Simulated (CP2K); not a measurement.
# Si2H3ClF2 (SMILES F[SiH](F)[SiH2]Cl) at PM6, part 2 of 2

CP2K 2026.2.

## Step 3: The doublet cation, same level

Contents of molecule.inp:

```
&GLOBAL
  PROJECT_NAME molecule
  RUN_TYPE ENERGY_FORCE
  PRINT_LEVEL MEDIUM
&END GLOBAL
&FORCE_EVAL
  METHOD QUICKSTEP
  &DFT
    CHARGE 1
    MULTIPLICITY 2
    LSD T
    &QS
      METHOD PM6
      EPS_DEFAULT 1.0E-10
      &SE
        &COULOMB
          CUTOFF [angstrom] 50
          RC_RANGE [angstrom] 0
        &END COULOMB
        &EXCHANGE
          CUTOFF [angstrom] 50
          RC_RANGE [angstrom] 0
        &END EXCHANGE
      &END SE
    &END QS
    &POISSON
      PERIODIC NONE
      POISSON_SOLVER ANALYTIC
    &END POISSON
    &SCF
      SCF_GUESS ATOMIC
      EPS_SCF 1.0E-07
      MAX_SCF 80
      ADDED_MOS 8
      &DIAGONALIZATION
        ALGORITHM STANDARD
      &END DIAGONALIZATION
      &MIXING
        METHOD DIRECT_P_MIXING
        ALPHA 0.4
      &END MIXING
    &END SCF
    &PRINT
      &MOMENTS
        PERIODIC F
        REFERENCE COM
        MAX_MOMENT 1
      &END MOMENTS
      &MO ON
        ENERGIES T
        OCCUPATION_NUMBERS T
        NDIGITS 6
        &EACH
          QS_SCF 0
        &END EACH
        ADD_LAST NUMERIC
      &END MO
      &HIRSHFELD OFF
      &END HIRSHFELD
    &END PRINT
  &END DFT
  &SUBSYS
    &CELL
      ABC 16.7 15.9 14.6
      PERIODIC NONE
    &END CELL
    &COORD
      SCALED T
      F    0.41011527   0.57957170   0.41257295
      Si   0.43393503   0.53816415   0.50886952
      F    0.45253683   0.62108113   0.56754281
      Si   0.54387994   0.45166289   0.49683596
      Cl   0.64098713   0.50770943   0.44301199
      H    0.35901287   0.50695220   0.54558116
      H    0.56645299   0.41980377   0.58742705
      H    0.52489611   0.37891887   0.43914829
    &END COORD
  &END SUBSYS
  &PRINT
    &FORCES ON
    &END FORCES
  &END PRINT
&END FORCE_EVAL
```

Command:

```console
$ OMP_NUM_THREADS=1 cp2k.psmp -i molecule.inp > molecule.out 2>&1
```

Log:

```text
CP2K| version string:                                       CP2K version 2026.2
 CP2K| Input file name                                              molecule.inp

 GLOBAL| Basis set file name                                           BASIS_SET
 GLOBAL| Potential file name                                           POTENTIAL
 GLOBAL| Coordinate file name                                      __STD_INPUT__
 GLOBAL| Method name                                                        CP2K
 GLOBAL| Project name                                                   molecule
 GLOBAL| Run type                                                   ENERGY_FORCE
 GLOBAL| FFT library                                                       FFTW3
 GLOBAL| Diagonalization library                                       ScaLAPACK
 GLOBAL| Global print level                                               MEDIUM
 GLOBAL| Total number of message passing processes                             1
 GLOBAL| Number of threads for this process                                    1
 GLOBAL| CPU model name                          AMD EPYC 9R45 96-Core Processor

 CELL| Volume [angstrom^3]:                                          3876.738000
 CELL| Vector a [angstrom]:      16.700     0.000     0.000   |a| =    16.700000
 CELL| Vector b [angstrom]:       0.000    15.900     0.000   |b| =    15.900000
 CELL| Vector c [angstrom]:       0.000     0.000    14.600   |c| =    14.600000
 CELL| Angle (b,c), alpha [degree]:                                    90.000000
 CELL| Angle (a,c), beta  [degree]:                                    90.000000
 CELL| Angle (a,b), gamma [degree]:                                    90.000000
 CELL| Numerically orthorhombic:                                             YES
 CELL| Periodicity                                                          NONE

 GENERATE|  Preliminary Number of Bonds generated:                             0
 GENERATE|  Achieved consistency in connectivity generation.

                                   2008 - 2015

 SEMIEMPIRICAL|                             Coulomb Integral cutoff/taper values
 SEMIEMPIRICAL| Cutoff [a.u.]                                             94.486
 SEMIEMPIRICAL| Taper  [a.u.]                                             94.486
 SEMIEMPIRICAL| Range  [a.u.]                                              0.000

 SEMIEMPIRICAL|                            Exchange Integral cutoff/taper values
 SEMIEMPIRICAL| Cutoff [a.u.]                                             94.486
 SEMIEMPIRICAL| Taper  [a.u.]                                             94.486
 SEMIEMPIRICAL| Range  [a.u.]                                              0.000

 ATOMIC KIND INFORMATION

  1. Atomic kind: F                                     Number of atoms:       2

     Orbital Basis Set                                           Fluorine_STO-6G

       Number of orbital shell sets:                                           2
       Number of orbital shells:                                               2
       Number of primitive Cartesian functions:                               12
       Number of Cartesian basis functions:                                    4
       Number of spherical basis functions:                                    4
       Norm type:                                                              2

     AE Potential information for                                       Fluorine
       Gaussian exponent of the core charge distribution:               3.858025
       Electronic configuration (s p d ...):                       2   5   0   0

  2. Atomic kind: Si                                    Number of atoms:       2

     Orbital Basis Set                                            Silicon_STO-6G

       Number of orbital shell sets:                                           3
       Number of orbital shells:                                               3
       Number of primitive Cartesian functions:                               18
       Number of Cartesian basis functions:                                   10
       Number of spherical basis functions:                                    9
       Norm type:                                                              2

     AE Potential information for                                        Silicon
       Gaussian exponent of the core charge distribution:               1.623245
       Electronic configuration (s p d ...):                       2   2   0   0

  3. Atomic kind: Cl                                    Number of atoms:       1

     Orbital Basis Set                                           Chlorine_STO-6G

       Number of orbital shell sets:                                           3
       Number of orbital shells:                                               3
       Number of primitive Cartesian functions:                               18
       Number of Cartesian basis functions:                                   10
       Number of spherical basis functions:                                    9
       Norm type:                                                              2

     AE Potential information for                                       Chlorine
       Gaussian exponent of the core charge distribution:               2.040608
       Electronic configuration (s p d ...):                       2   5   0   0

  4. Atomic kind: H                                     Number of atoms:       3

     Orbital Basis Set                                           Hydrogen_STO-6G

       Number of orbital shell sets:                                           1
       Number of orbital shells:                                               1
       Number of primitive Cartesian functions:                                6
       Number of Cartesian basis functions:                                    1
       Number of spherical basis functions:                                    1
       Norm type:                                                              2

     AE Potential information for                                       Hydrogen
       Gaussian exponent of the core charge distribution:              12.500000
       Electronic configuration (s p d ...):                       1   0   0   0

 MOLECULE KIND INFORMATION

 All atoms are their own molecule, skipping detailed information

 TOTAL NUMBERS AND MAXIMUM NUMBERS

  Total number of            - Atomic kinds:                                   4
                             - Atoms:                                          8
                             - Shell sets:                                    16
                             - Shells:                                        16
                             - Primitive Cartesian functions:                 96
                             - Cartesian basis functions:                     41
                             - Spherical basis functions:                     38

  Maximum angular momentum of the orbital basis functions:                     2

 MODULE QUICKSTEP: ATOMIC COORDINATES IN ANGSTROM

   Atom Kind Element         X             Y             Z       Z(eff)     Mass
      1    1 F     9      6.848925      9.215190      6.023565   7.0000  18.9984
      2    2 Si   14      7.246715      8.556810      7.429495   4.0000  28.0855
      3    1 F     9      7.557365      9.875190      8.286125   7.0000  18.9984
[... 4 lines of this table left out ...]
      8    4 H     1      8.765765      6.024810      6.411565   1.0000   1.0079

 SCF PARAMETERS         Density guess:                                    ATOMIC
                        --------------------------------------------------------
                        max_scf:                                              80
                        max_scf_history:                                       0
                        max_diis:                                              4
                        --------------------------------------------------------
                        eps_scf:                                        1.00E-07
                        eps_scf_history:                                0.00E+00
                        eps_diis:                                       1.00E-01
                        eps_eigval:                                     1.00E-05
                        --------------------------------------------------------
                        level_shift [a.u.]:                             0.000000
                        added MOs                                         8    8
                        --------------------------------------------------------
                        Mixing method:                           DIRECT_P_MIXING
                        --------------------------------------------------------
                        No outer SCF

 PW_GRID| Information for grid number                                          1
 PW_GRID| Cutoff [a.u.]                                                      1.0
 PW_GRID| spherical cutoff:                                                   NO
 PW_GRID|   Bounds   1             -7       7                Points:          15
 PW_GRID|   Bounds   2             -7       7                Points:          15
 PW_GRID|   Bounds   3             -7       7                Points:          15
 PW_GRID| Volume element (a.u.^3)   7.752         Volume (a.u.^3)     26161.5251
 PW_GRID| Grid span                                                    FULLSPACE

 POISSON| Solver                                                        ANALYTIC
 POISSON| Periodicity                                                       NONE

 Extrapolation method: initial_guess

 Spin 1

 Number of electrons:                                                         16
 Number of occupied orbitals:                                                 16
 Number of molecular orbitals:                                                24

 Spin 2

 Number of electrons:                                                         15
 Number of occupied orbitals:                                                 15
 Number of molecular orbitals:                                                23

 Number of orbital functions:                                                 38
 Number of independent orbital functions:                                     38

 SCF WAVEFUNCTION OPTIMIZATION

  Step     Update method      Time    Convergence         Total energy    Change
  ------------------------------------------------------------------------------
     1 P_Mix/Diag. 0.40E+00    0.0     0.42131397       -46.5878417239 -4.66E+01
     2 P_Mix/Diag. 0.40E+00    0.0     0.23582510       -47.9526958117 -1.36E+00
     3 P_Mix/Diag. 0.40E+00    0.0     0.13151146       -48.9011608135 -9.48E-01
     4 P_Mix/Diag. 0.40E+00    0.0     0.07529155       -49.5389843756 -6.38E-01
     5 DIIS/Diag.  0.78E-02    0.0     0.09098356       -49.9561769671 -4.17E-01
     6 DIIS/Diag.  0.34E-02    0.0     0.00346642       -50.6717386225 -7.16E-01
     7 DIIS/Diag.  0.31E-02    0.0     0.02257699       -50.6720954247 -3.57E-04
     8 DIIS/Diag.  0.51E-02    0.0     0.00824026       -50.6724444404 -3.49E-04
     9 DIIS/Diag.  0.64E-03    0.0     0.00248312       -50.6730612986 -6.17E-04
    10 DIIS/Diag.  0.31E-03    0.0     0.00116174       -50.6730931719 -3.19E-05
    11 DIIS/Diag.  0.20E-03    0.0     0.00139790       -50.6730964389 -3.27E-06
    12 DIIS/Diag.  0.55E-04    0.0     0.00028704       -50.6730980764 -1.64E-06
    13 DIIS/Diag.  0.23E-04    0.0     0.00017374       -50.6730981627 -8.63E-08
    14 DIIS/Diag.  0.37E-05    0.0     0.00001772       -50.6730981833 -2.07E-08
    15 DIIS/Diag.  0.18E-05    0.0     0.00000997       -50.6730981843 -9.78E-10
    16 DIIS/Diag.  0.60E-06    0.0     0.00000318       -50.6730981847 -3.97E-10
    17 DIIS/Diag.  0.30E-06    0.0     0.00000093       -50.6730981848 -4.94E-11
    18 DIIS/Diag.  0.22E-06    0.0     0.00000081       -50.6730981848 -4.22E-12
    19 DIIS/Diag.  0.14E-06    0.0     0.00000024       -50.6730981848 -1.83E-12
    20 DIIS/Diag.  0.14E-06    0.0     0.00000021       -50.6730981848 -1.07E-13
    21 DIIS/Diag.  0.13E-06    0.0     0.00000027       -50.6730981848  1.35E-13
    22 DIIS/Diag.  0.10E-06    0.0     0.00000016       -50.6730981848 -4.33E-13
    23 DIIS/Diag.  0.83E-07    0.0     0.00000006       -50.6730981848 -1.49E-13

  *** SCF run converged in    23 steps ***

  Core-core repulsion energy [eV]:                           1845.15519206351746
  Core Hamiltonian energy [eV]:                             -2260.28403559971093
  Two-electron integral energy [eV]:                        -1927.51256474078946
  Electronic energy [eV]:                                   -3224.04031797010566

  Total energy [eV]:                                        -1378.88512590658820

  Atomic reference energy [eV]:                              1378.89591292309638
  Heat of formation [kcal/mol]:                                 0.24875452986135

 MO| ALPHA EIGENVALUES AND OCCUPATION NUMBERS
 MO|
 MO|  Index      Eigenvalue [a.u.]        Eigenvalue [eV]             Occupation
 MO|      1              -1.664865             -45.303291               1.000000
 MO|      2              -1.662462             -45.237879               1.000000
 MO|      3              -1.144987             -31.156672               1.000000
[... 20 lines of this table left out ...]
 MO|     24              -0.136496              -3.714246               0.000000
 MO| Sum:                                                              16.000000
 MO| E(Fermi):           -0.533462 a.u.        -14.516229 eV
 MO| Band gap:            0.299315 a.u.          8.144781 eV

 MO| BETA EIGENVALUES AND OCCUPATION NUMBERS
 MO|
 MO|  Index      Eigenvalue [a.u.]        Eigenvalue [eV]             Occupation
 MO|      1              -1.663379             -45.262843               1.000000
 MO|      2              -1.660748             -45.191251               1.000000
 MO|      3              -1.130176             -30.753646               1.000000
[... 19 lines of this table left out ...]
 MO|     23              -0.144578              -3.934158               0.000000
 MO| Sum:                                                              15.000000
 MO| E(Fermi):           -0.574064 a.u.        -15.621064 eV
 MO| Band gap:            0.242548 a.u.          6.600071 eV

 POPULATION ANALYSIS

 # Atom  Element  Kind  Atomic population (alpha,beta)   Net charge  Spin moment
      1     F        1           3.657765     3.641357    -0.299121     0.016408
      3     F        1           3.657755     3.641398    -0.299153     0.016357
      2     Si       2           1.663255     1.348142     0.988603     0.315112
[... 4 lines of this table left out ...]
      8     H        4           0.547582     0.476952    -0.024534     0.070630
 # Total charge and spin        16.000000    15.000000     1.000000

 SE_DIPOLE| Dipole type                                             non-periodic
 SE_DIPOLE| Moment [a.u.]           0.69044989       1.94272634      -0.79227601
 SE_DIPOLE| Moment [Debye]          1.75494841       4.93791735      -2.01376456
 SE_DIPOLE| Derivative [a.u.]       0.00000000       0.00000000       0.00000000

 ENERGY| Total FORCE_EVAL ( QS ) energy [hartree]            -50.673098184764392

 FORCES| Atomic forces [hartree/bohr]
 FORCES|   Atom     x               y               z               |f|
 FORCES|      1  1.08146909E-02 -1.72332227E-02  1.30366633E-02   2.41639420E-02
 FORCES|      2 -8.31818685E-04  3.87258261E-02 -1.10598475E-02   4.02827724E-02
 FORCES|      3  4.77373570E-03 -2.28770560E-02 -6.22981682E-03   2.41859228E-02
[... 5 lines of this table left out ...]
 FORCES| Sum    -3.81639165E-17  3.88578059E-16 -2.77555756E-17
 FORCES| Total atomic force                                       3.91432963E-16

 MEMORY| Estimated peak process memory [MiB]                                 189

 -------------------------------------------------------------------------------
 ----                             MULTIGRID INFO                            ----
 -------------------------------------------------------------------------------
 total grid count     :          2970              cutoff [a.u.]            1.00

 -------------------------------------------------------------------------------
 -                                                                             -
 -                                T I M I N G                                  -
 -                                                                             -
 -------------------------------------------------------------------------------
 SUBROUTINE                       CALLS  ASD         SELF TIME        TOTAL TIME
                                MAXIMUM       AVERAGE  MAXIMUM  AVERAGE  MAXIMUM
 CP2K                                 1  1.0    0.004    0.004    0.076    0.076
 qs_forces                            1  2.0    0.000    0.000    0.067    0.067
 qs_energies                          1  3.0    0.000    0.000    0.064    0.064
 scf_env_do_scf                       1  4.0    0.000    0.000    0.062    0.062
 scf_env_do_scf_inner_loop           23  5.0    0.001    0.001    0.062    0.062
 qs_scf_new_mos                      23  6.0    0.000    0.000    0.043    0.043
 calculate_dm_sparse                 46  7.0    0.000    0.000    0.023    0.023
 cp_dbcsr_plus_fm_fm_t               46  8.0    0.000    0.000    0.023    0.023
 rebuild_ks_matrix                   24  6.9    0.000    0.000    0.018    0.018
 build_se_fock_matrix                24  7.9    0.000    0.000    0.018    0.018
 dbcsr_multiply_generic              46  9.0    0.001    0.001    0.017    0.017
 qs_ks_update_qs_env                 23  6.0    0.000    0.000    0.016    0.016
 build_fock_matrix_coulomb           24  8.9    0.005    0.005    0.011    0.011
 make_m2s                            92 10.0    0.001    0.001    0.010    0.010
 eigensolver_simple                  46  7.0    0.001    0.001    0.009    0.009
 -------------------------------------------------------------------------------

 -------------------------------------------------------------------------------
```

It took 0.91 s on 1 thread of AMD EPYC 9R45 (Zen 5), shared host; peak memory 0.19 GiB.

## Step 4: Summary of results

The summary covers parts 1 to 2.

Level: PM6.

| quantity | value |
| --- | --- |
| singlet Si2H3ClF2: total energy | -51.00896 Eh |
| singlet Si2H3ClF2: dipole moment | 2.82 D |
| singlet Si2H3ClF2: heat of formation at this unrelaxed shape | -210.5 kcal/mol |
| singlet Si2H3ClF2: largest force on an atom | 2.191 eV/Å |
| doublet cation: total energy | -50.67310 Eh |
| doublet cation: HOMO energy (highest over α and β) | -14.52 eV |
| doublet cation: LUMO energy (lowest over α and β) | -9.02 eV |
| doublet cation: heat of formation at this unrelaxed shape | 0.2 kcal/mol |
| doublet cation: largest force on an atom | 2.071 eV/Å |
| vertical ionisation energy (to the doublet cation) | 9.139 eV |

What this shows: Removing an electron at fixed nuclei costs 9.14 eV (882 kJ/mol). The largest force (singlet Si2H3ClF2) is 2.19 eV/Å: the shape isn't a stationary point for this species at this level.
